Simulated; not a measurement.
# MoW2Te2S4: the cost of one run

Computed with an electronic-structure code (DFT PBE+U (U = 3 eV, J = 0.7 eV on Mo d, W d), plane waves, PAW, no spin–orbit coupling unless a run says so, unless a step's input says otherwise).

## 1. The system as given

It takes space group P3m1 (No. 156, trigonal). The conventional cell has a = 3.297 Å, b = 3.297 Å, c = 30.502 Å, α = 90.00°, β = 90.00°, γ = 120.00°. Around Mo (site symmetry 3m) lie 6 Te at 2.70 Å. Around S (site symmetry 3m) lie 3 W at 2.45 Å. Around Te (site symmetry 3m) lie 3 Mo at 2.70 Å. W (site symmetry 3m) has 6 S at 2.45 Å in its first shell of neighbours. Only part of the 9 independent sites is listed.

Structure file:

```xyz
9
Lattice="3.2974 0.0000 0.0000 -1.6487 2.8557 0.0000 0.0000 0.0000 30.5021" Properties=species:S:1:pos:R:3 pbc="T T T"
Mo    0.0000    0.0000    3.5265
S     0.0000    0.0000   12.1205
S     0.0000    1.9038   16.1030
S     0.0000    1.9038   19.1765
S     0.0000    0.0000    9.0482
Te    0.0000    1.9038    1.6141
Te    0.0000    1.9038    5.4396
W     0.0000    0.0000   17.6399
W     0.0000    1.9038   10.5848
```

Magnetic order typed: ferromagnetic.

## 2. From atoms, symmetry kept, no search

File input.yaml:

```yaml
crystal:
  lattice:
    - [3.29743221, 0.0, 0.0]
    - [-1.6487161, 2.85566006, 0.0]
    - [0.0, 0.0, 30.50206697]
  atoms:
    - { symbol: Mo, position: [0.0, 0.0, 0.115614], spin: 2.0 }
    - { symbol: S, position: [0.0, 0.0, 0.397367] }
    - { symbol: S, position: [0.3333333333, 0.6666666667, 0.52793] }
    - { symbol: S, position: [0.3333333333, 0.6666666667, 0.628696] }
    - { symbol: S, position: [0.0, 0.0, 0.296642] }
    - { symbol: Te, position: [0.3333333333, 0.6666666667, 0.052917] }
    - { symbol: Te, position: [0.3333333333, 0.6666666667, 0.178337] }
    - { symbol: W, position: [0.0, 0.0, 0.578319], spin: 2.0 }
    - { symbol: W, position: [0.3333333333, 0.6666666667, 0.34702], spin: 2.0 }
basis:
  ecutwfc: 420
  ecutrho_ratio: 4
kpoints:
  mp_grid: { grid: [7, 7, 1] }
hamiltonian:
  xc: pbe
  hubbard:
    sites:
      - { site: 0, l: d, u: 3.0, j: 0.7 }
      - { site: 7, l: d, u: 3.0, j: 0.7 }
      - { site: 8, l: d, u: 3.0, j: 0.7 }
scf:
  occupations: { method: gaussian, width: 0.05 }
  lower_state_search: "off"
  max_iter: 150
output:
  forces: true
  stress: true
  eigenvalues: true
  populations: true
  hubbard: { sites: [{ site: 0, l: d }, { site: 7, l: d }, { site: 8, l: d }] }
magnetization:
  spin_polarized: true
```

On the command line:

```bash
dft run input.yaml --threads 4 --pin off --max-ram 6144MiB --backend cpu --events-out ev --progress --plain --runs-dir out
```

What time and memory should one allow on 4 threads of Arm Neoverse V2, shared host?

About 19 s, with a peak of 0.97 GiB.
